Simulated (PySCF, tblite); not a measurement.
**C₅H₉B₂F₂N: geometry, infrared bands and NMR shifts**

What infrared bands and NMR shifts should C₅H₉B₂F₂N (`[NH3+][B@@H-]1CC[C@@H]1C#CB(F)F`) show?

The runs use tblite 0.8.0 and PySCF 2.14.0, with density-fitted response routines of our own; the level of theory stands in each step. All values are computed, except where a source is named. Atoms are numbered from 0 throughout.

### Step 1. The molecule as given

19 atoms, charge 0, multiplicity 1; geometry from: force field or distance geometry start.

Bonds of the start (Å): N0–B1 1.56, B1–C2 1.60, C2–C3 1.53, C3–C4 1.53, C4–C5 1.47, C5–C6 1.21, C6–B7 1.54, B7–F8 1.44, B7–F9 1.44, C4–B1 1.60, N0–H10 1.05, N0–H11 1.04, N0–H12 1.03, B1–H13 1.18, C2–H14 1.10, C2–H15 1.12, C3–H16 1.12, C3–H17 1.11, C4–H18 1.12.

### Step 2. Relaxing the molecule with GFN2-xTB

Job settings and geometry (Å):

```
{"job": {"kind": "relax", "xc": "GFN2-xTB", "basis": "xTB"}, "charge": 0, "multiplicity": 1}
N     -0.784900     0.086800     1.687800
B     -1.457600     0.146500     0.284500
C     -1.635100    -1.317500    -0.340300
C     -0.666400    -0.933300    -1.466000
C     -0.445100     0.473100    -0.907700
C      0.947800     0.725300    -0.526000
C      2.096800     0.934200    -0.205100
B      3.555400     1.194800     0.216400
F      3.931300     1.111200     1.605300
F      4.554200     1.405200    -0.793600
H     -1.504400    -0.235100     2.384200
H     -0.475200     1.044000     1.957700
H      0.013800    -0.567000     1.711600
H     -2.443500     0.800100     0.274200
H     -1.269700    -2.129900     0.300500
H     -2.678900    -1.476600    -0.709300
H      0.246600    -1.577900    -1.435600
H     -1.156700    -0.937700    -2.456300
H     -0.838100     1.263000    -1.589800
```

On the command line:

```bash
OMP_NUM_THREADS=1 python probes_run.py task.json out
```

This one command runs all jobs of the session in turn.

Log:

```text
step      E/eV     max force
  0    -820.20034    3.233
  1    -820.57389    3.991
  2    -820.74200    2.859
  3    -820.91486    0.875
  4    -820.96400    0.757
  5    -820.99864    0.436
  6    -821.01598    0.318
  7    -821.03006    0.234
  8    -821.03793    0.236
  9    -821.04454    0.229
 10    -821.04909    0.174
 11    -821.05209    0.113
 12    -821.05385    0.114
 13    -821.05509    0.075
 14    -821.05610    0.075
 15    -821.05696    0.078
 16    -821.05774    0.079
 17    -821.05849    0.079
 18    -821.05930    0.080
 19    -821.06030    0.108
 20    -821.06158    0.132
 21    -821.06302    0.131
 22    -821.06439    0.095
 23    -821.06566    0.098
 24    -821.06694    0.097
 25    -821.06828    0.133
 26    -821.06948    0.110
 27    -821.07043    0.083
 28    -821.07129    0.092
 29    -821.07225    0.093
 30    -821.07322    0.108
 31    -821.07411    0.076
 32    -821.07496    0.078
 33    -821.07593    0.083
 34    -821.07708    0.101
 35    -821.07824    0.098
 36    -821.07924    0.078
 37    -821.08020    0.087
 38    -821.08131    0.097
 39    -821.08250    0.111
 40    -821.08351    0.080
 41    -821.08429    0.061
 42    -821.08497    0.065
 43    -821.08568    0.090
 44    -821.08642    0.086
 45    -821.08713    0.064
 46    -821.08788    0.059
 47    -821.08874    0.097
 48    -821.08969    0.116
 49    -821.09069    0.099
 50    -821.09165    0.069
 51    -821.09271    0.068
 52    -821.09362    0.098
 53    -821.09460    0.096
 54    -821.09544    0.082
 55    -821.09630    0.069
 56    -821.09708    0.069
 57    -821.09779    0.073
 58    -821.09825    0.047
 59    -821.09869    0.066
 60    -821.09915    0.078
 61    -821.09967    0.066
 62    -821.09995    0.044
 63    -821.10010    0.033
 64    -821.10022    0.028
 65    -821.10040    0.054
 66    -821.10064    0.070
 67    -821.10095    0.068
 68    -821.10134    0.046
 69    -821.10182    0.059
 70    -821.10242    0.069
 71    -821.10313    0.106
 72    -821.10398    0.110
 73    -821.10489    0.074
 74    -821.10572    0.072
 75    -821.10645    0.071
 76    -821.10644    0.206
 77    -821.10768    0.104
 78    -821.10825    0.060
 79    -821.10924    0.053
 80    -821.10952    0.055
 81    -821.10994    0.053
 82    -821.11098    0.049
 83    -821.11199    0.069
 84    -821.11321    0.064
 85    -821.11388    0.132
 86    -821.11255    0.292
 87    -821.11512    0.069
 88    -821.11570    0.065
 89    -821.11768    0.133
 90    -821.11823    0.064
 91    -821.11892    0.060
 92    -821.12045    0.052
 93    -821.12097    0.073
 94    -821.12125    0.044
 95    -821.12148    0.037
 96    -821.12194    0.041
 97    -821.12220    0.058
 98    -821.12255    0.057
 99    -821.12275    0.046
100    -821.12292    0.034
101    -821.12317    0.035
102    -821.12341    0.054
103    -821.12368    0.057
104    -821.12392    0.043
105    -821.12409    0.092
106    -821.12431    0.047
107    -821.12451    0.055
108    -821.12472    0.057
109    -821.12485    0.054
110    -821.12498    0.031
111    -821.12511    0.024
112    -821.12516    0.023
113    -821.12535    0.023
114    -821.12553    0.033
115    -821.12568    0.032
116    -821.12583    0.037
117    -821.12601    0.034
118    -821.12625    0.035
119    -821.12642    0.022
120    -821.12658    0.028
121    -821.12680    0.032
122    -821.12705    0.032
123    -821.12728    0.040
124    -821.12741    0.021
125    -821.12749    0.024
126    -821.12754    0.023
127    -821.12759    0.020
128    -821.12761    0.009
```

The steps of the relaxation: (not every step is listed)

```
step  energy from step 0 (eV)  largest force (eV/Å)
   0                   0.0000                3.2335
   1                  -0.3736                3.9906
   2                  -0.5417                2.8593
   3                  -0.7145                0.8754
   4                  -0.7637                0.7575
   5                  -0.7983                0.4355
   6                  -0.8156                0.3183
   7                  -0.8297                0.2342
   8                  -0.8376                0.2359
  19                  -0.8600                0.1083
  30                  -0.8729                0.1078
  41                  -0.8840                0.0608
  52                  -0.8933                0.0976
  63                  -0.8998                0.0332
  74                  -0.9054                0.0723
  85                  -0.9135                0.1324
  96                  -0.9216                0.0411
 107                  -0.9242                0.0553
 118                  -0.9259                0.0354
 123                  -0.9269                0.0404
 124                  -0.9271                0.0214
 125                  -0.9271                0.0241
 126                  -0.9272                0.0226
 127                  -0.9273                0.0199
 128                  -0.9273                0.0090
```

Distances of close pairs at the start and the end, largest changes first:

```
  bond  before (Å)  after (Å)  change (Å)
 B7–F9       1.436      1.326      -0.110
 B7–F8       1.441      1.334      -0.107
 B1–C4       1.598      1.674      +0.076
 N0–B1       1.557      1.627      +0.069
 C4–C5       1.466      1.413      -0.053
 C6–B7       1.540      1.490      -0.050
N0–H10       1.052      1.016      -0.036
C2–H15       1.118      1.088      -0.030
```

The next job starts from the end point, and lists it.

### Step 3. Harmonic vibrations with GFN2-xTB

Job settings and geometry (Å):

```
{"job": {"kind": "ir", "xc": "GFN2-xTB", "basis": "xTB"}, "charge": 0, "multiplicity": 1}
N     -0.575835     0.168390     1.600208
B     -1.471951     0.264978     0.246253
C     -1.788284    -1.234608    -0.293369
C     -0.690511    -1.077069    -1.359899
C     -0.426822     0.419237    -1.052109
C      0.907945     0.724127    -0.703103
C      2.010066     0.908450    -0.218922
B      3.382779     1.143939     0.311573
F      4.004798     0.247986     1.080124
F      4.078115     2.257949     0.126351
H     -1.011384    -0.459163     2.269585
H     -0.452787     1.087146     2.014958
H      0.341691    -0.186487     1.326409
H     -2.319365     1.074392     0.403279
H     -1.616514    -2.076837     0.379412
H     -2.768620    -1.381796    -0.742043
H      0.187289    -1.696067    -1.170396
H     -1.018262    -1.253548    -2.383207
H     -0.782150     1.078231    -1.842567
```

Log:

```text
mode    cm-1     km/mol
  1     -65.4      2.87
  2      24.6      3.41
  3      45.4      6.08
  4      58.2      7.71
  5      75.3      0.03
  6     154.8      2.86
  7     189.2      0.45
  8     283.1     18.18
  9     296.4     21.60
 10     360.6     21.74
 11     438.9      9.85
 12     469.7      7.08
 13     490.5      1.78
 14     522.5    111.14
 15     619.4      2.94
 16     636.1     26.75
 17     675.1      4.36
 18     731.2     11.82
 19     739.2     15.01
 20     787.5     14.08
 21     819.3     23.20
 22     881.2     27.81
 23     942.3     52.82
 24     974.0     86.99
 25     994.7    256.21
 26    1045.6     22.63
 27    1063.3     22.04
 28    1077.1     84.48
 29    1093.6    337.95
 30    1112.6     16.88
 31    1199.8    379.91
 32    1203.0      4.37
 33    1229.4     11.38
 34    1250.0    119.82
 35    1265.8    122.24
 36    1270.3    201.78
 37    1378.4    285.94
 38    1460.7     46.16
 39    1480.0      6.82
 40    1487.4     41.17
 41    1504.0      2.41
 42    2251.0    891.48
 43    2529.2    219.25
 44    2957.8     49.74
 45    2976.5     32.14
 46    2988.2     85.28
 47    2996.5     64.73
 48    3020.3     92.35
 49    3321.3     49.62
 50    3409.2     16.64
 51    3422.4     15.94
```

Which atoms move in the most intense modes:

```
cm⁻¹  km/mol                               atoms
 995   256.2         B1 30 %, H13 19 %, H18 16 %
1094   337.9          H18 26 %, C4 23 %, B7 16 %
1200   379.9           B7 70 %, F9 13 %, F8 13 %
1266   122.2        H12 23 %, H10 18 %, H11 17 %
1270   201.8         H16 29 %, C3 18 %, H17 13 %
1378   285.9  B7 42 %, C4 22 %, C6 13 %, C5 13 %
2251   891.5                    C5 51 %, C6 47 %
2529   219.2                            H13 92 %
```

### Step 4. NMR shieldings: PBE0/pcSseg-1

Same as in step 3 but for these lines:

```diff
@@ -1,2 +1,2 @@
-{"job": {"kind": "ir", "xc": "GFN2-xTB", "basis": "xTB"}, "charge": 0, "multiplicity": 1}
+{"job": {"kind": "nmr", "xc": "PBE0", "basis": "pcSseg-1"}, "charge": 0, "multiplicity": 1}
 N     -0.575835     0.168390     1.600208
```

Method: GIAO PBE0/pcSseg-1 NMR shielding, non-relativistic, gas phase.

Log:

```text
coarse grid: 16416 points
cycle   1  E = -499.3727908582  dE =  1.386e+00  |g| = 7.687e-01  |ddm| = 4.281e+00
cycle   2  E = -499.3211179222  dE =  5.167e-02  |g| = 9.888e-01  |ddm| = 1.375e+00
cycle   3  E = -499.4950727172  dE = -1.740e-01  |g| = 1.053e-01  |ddm| = 7.236e-01
cycle   4  E = -499.4967373163  dE = -1.665e-03  |g| = 6.301e-02  |ddm| = 1.380e-01
cycle   5  E = -499.4975625122  dE = -8.252e-04  |g| = 2.527e-02  |ddm| = 6.350e-02
cycle   6  E = -499.4977250897  dE = -1.626e-04  |g| = 4.519e-03  |ddm| = 2.957e-02
cycle   7  E = -499.4977302632  dE = -5.173e-06  |g| = 7.463e-04  |ddm| = 6.607e-03
final grid: 161008 points
cycle   8  E = -499.5593735835  dE = -7.960e-05  |g| = 9.509e-03  |ddm| = 5.073e-02
cycle   9  E = -499.5593567416  dE =  1.684e-05  |g| = 1.270e-02  |ddm| = 1.987e-02
cycle  10  E = -499.5593939754  dE = -3.723e-05  |g| = 2.334e-03  |ddm| = 1.166e-02
cycle  11  E = -499.5593952998  dE = -1.324e-06  |g| = 5.806e-04  |ddm| = 2.246e-03
cycle  12  E = -499.5593953767  dE = -7.690e-08  |g| = 1.618e-04  |ddm| = 6.404e-04
cycle  13  E = -499.5593953835  dE = -6.860e-09  |g| = 3.969e-05  |ddm| = 2.581e-04
cycle  14  E = -499.5593953839  dE = -3.599e-10  |g| = 9.834e-06  |ddm| = 5.044e-05
converged SCF energy = -499.5593953839

GIAO shielding tensors (ppm)
atom      isotropic    diamagn.    paramagn.     s11        s22        s33       span
  0 N      215.337     317.813    -102.476    200.069    215.789    230.155     30.086
  1 B      117.604     186.668     -69.064    109.977    120.242    122.591     12.614
  2 C      178.295     252.727     -74.432    168.041    179.282    187.562     19.520
  3 C      158.773     249.931     -91.159    141.967    153.851    180.501     38.534
  4 C      172.800     256.425     -83.626    150.339    171.166    196.894     46.554
  5 C       53.317     263.658    -210.341    -60.962    -29.721    250.632    311.594
  6 C      106.067     263.807    -157.740     30.191     44.382    243.627    213.436
  7 B       84.182     197.162    -112.980     69.050     86.490     97.006     27.956
  8 F      247.141     470.439    -223.298     75.287    304.626    361.509    286.222
  9 F      251.978     464.979    -213.002     82.827    307.579    365.527    282.700
 10 H       29.042      29.194      -0.153     23.254     25.017     38.853     15.599
 11 H       28.568      30.051      -1.483     23.294     23.493     38.917     15.623
 12 H       26.964      32.526      -5.561     20.526     23.804     36.563     16.037
 13 H       29.016      30.119      -1.103     25.829     28.818     32.402      6.573
 14 H       31.638      31.661      -0.023     28.137     29.401     37.377      9.240
 15 H       30.591      30.853      -0.262     26.449     28.452     36.873     10.424
 16 H       29.702      31.598      -1.896     26.177     28.833     34.095      7.918
 17 H       29.130      30.788      -1.658     24.709     27.285     35.394     10.685
 18 H       29.514      30.482      -0.968     24.298     28.869     35.375     11.077
```

It took 39 s on 1 thread of Arm Neoverse V2, shared host; peak memory 0.95 GiB.

Shifts follow as δ = σ(reference) − σ, with reference shieldings (ppm) from runs at the same level and on the same kind of geometry: 1H TMS 31.72, 13C TMS 186.9, 19F CFCl3 170.9, 15N NH3 267.7, 11B BF3·OEt2 100.1. The references are single molecules in the gas phase, so shifts against H2O, NH3, PH3, H3PO4 or CFCl3 are not on the usual liquid scales and can be off by tens of ppm. Atoms listed in one row are averaged.

```
        atoms                                                 environment  σ (ppm)  δ (ppm)  δ scaled to CDCl3
           C5                                               alkyne carbon     53.3    133.6              128.5
           C6                                               alkyne carbon    106.1     80.9               77.0
           C3                                           sp3 CH2 in a ring    158.8     28.2               25.6
           C4                              propargylic sp3 CH bonded to B    172.8     14.1               11.9
           C2                                         sp3 CH2 bonded to B    178.3      8.6                6.5
H10, H11, H12              hydrogen on a donor nitrogen of a Lewis adduct    28.19     3.53                  –
          H13  hydrogen on a boron bonded to 2 C, N, in a 4-membered ring    29.02     2.70                  –
          H17                            hydrogen on an sp3 CH2 in a ring    29.13     2.59               2.54
          H18                hydrogen on a propargylic sp3 CH bonded to B    29.51     2.20               2.18
          H16                            hydrogen on an sp3 CH2 in a ring    29.70     2.02               2.01
          H15                          hydrogen on an sp3 CH2 bonded to B    30.59     1.13               1.17
          H14                          hydrogen on an sp3 CH2 bonded to B    31.64     0.08               0.18
           N0                            donor nitrogen of a Lewis adduct    215.3     52.4                  –
           B7                                      boron bonded to C, 2 F     84.2     15.9                  –
           B1             boron bonded to 2 C, N, H, in a 4-membered ring    117.6    -17.5                  –
       F8, F9                                        fluorine bonded to B    249.6    -78.6                  –
```

The scaled column applies a straight-line fit of computed shieldings to shifts measured in CDCl3, and one for carbons that bear F (root-mean-square error 0.16 ppm for H, 1.9 ppm for C).

The run also stored atomic charges by several schemes (e):

```
 atoms  Mulliken    IAO  Hirshfeld  ESP fit
    N0     -0.34  -0.42      -0.08    -0.87
    B1      0.25  -0.01       0.04     0.45
    C2     -0.41  -0.41      -0.16    -0.50
    C3     -0.14  -0.23      -0.07     0.16
    C4     -0.43  -0.28      -0.09    -0.21
    C5      0.10   0.06       0.01     0.06
    C6     -0.40  -0.33      -0.19    -0.55
    B7      0.64   0.69       0.29     0.86
F8, F9     -0.30  -0.32      -0.15    -0.33
```

Mayer bond orders: N0–B1 0.63, B1–C2 0.97, C2–C3 1.03, C3–C4 0.96, C4–C5 1.18, C5–C6 2.42, C6–B7 1.11, B7–F8 1.11, B7–F9 1.13, C4–B1 0.77.

Ring of atoms B1, C2, C3, C4: NICS(0) 1.6, NICS(1) -0.4, NICS(1)zz 4.5 ppm (means of both faces).

### Step 5. Results

| quantity | value |
| --- | --- |
| strongest single infrared mode (GFN2-xTB) | 2251 cm⁻¹, 891 km/mol |
| zero-point energy (GFN2-xTB) | 88.9 kcal/mol |
| 13C shifts against TMS (PBE0/pcSseg-1) | 133.6, 80.9, 28.2, 14.1, 8.6 ppm |
| 1H shifts against TMS (PBE0/pcSseg-1, means over atoms taken as alike) | 3.53, 2.70, 2.59, 2.20, 2.02, 1.13, 0.08 ppm |
| 15N shifts against NH3 (PBE0/pcSseg-1) | 52.4 ppm |
| 11B shifts against BF3·OEt2 (PBE0/pcSseg-1) | 15.9, -17.5 ppm |
| 19F shifts against CFCl3 (PBE0/pcSseg-1, means over atoms taken as alike) | -78.6 ppm |

What this shows: The optimisation took 128 steps and gained 0.927 eV; among the close pairs (by a distance rule), B7–F9 changed most, from 1.436 to 1.326 Å. The lowest mode is imaginary (65i cm⁻¹), so the xTB geometry is not a minimum. The strongest single mode, at 2251 cm⁻¹, moves mainly C5 and C6. Unscaled tight-binding wavenumbers are off by several per cent, some by more. Its intensities can rank the bands wrongly. At PBE0/pcSseg-1: The largest span, 312 ppm, is at C5, where the paramagnetic term is -210 ppm.
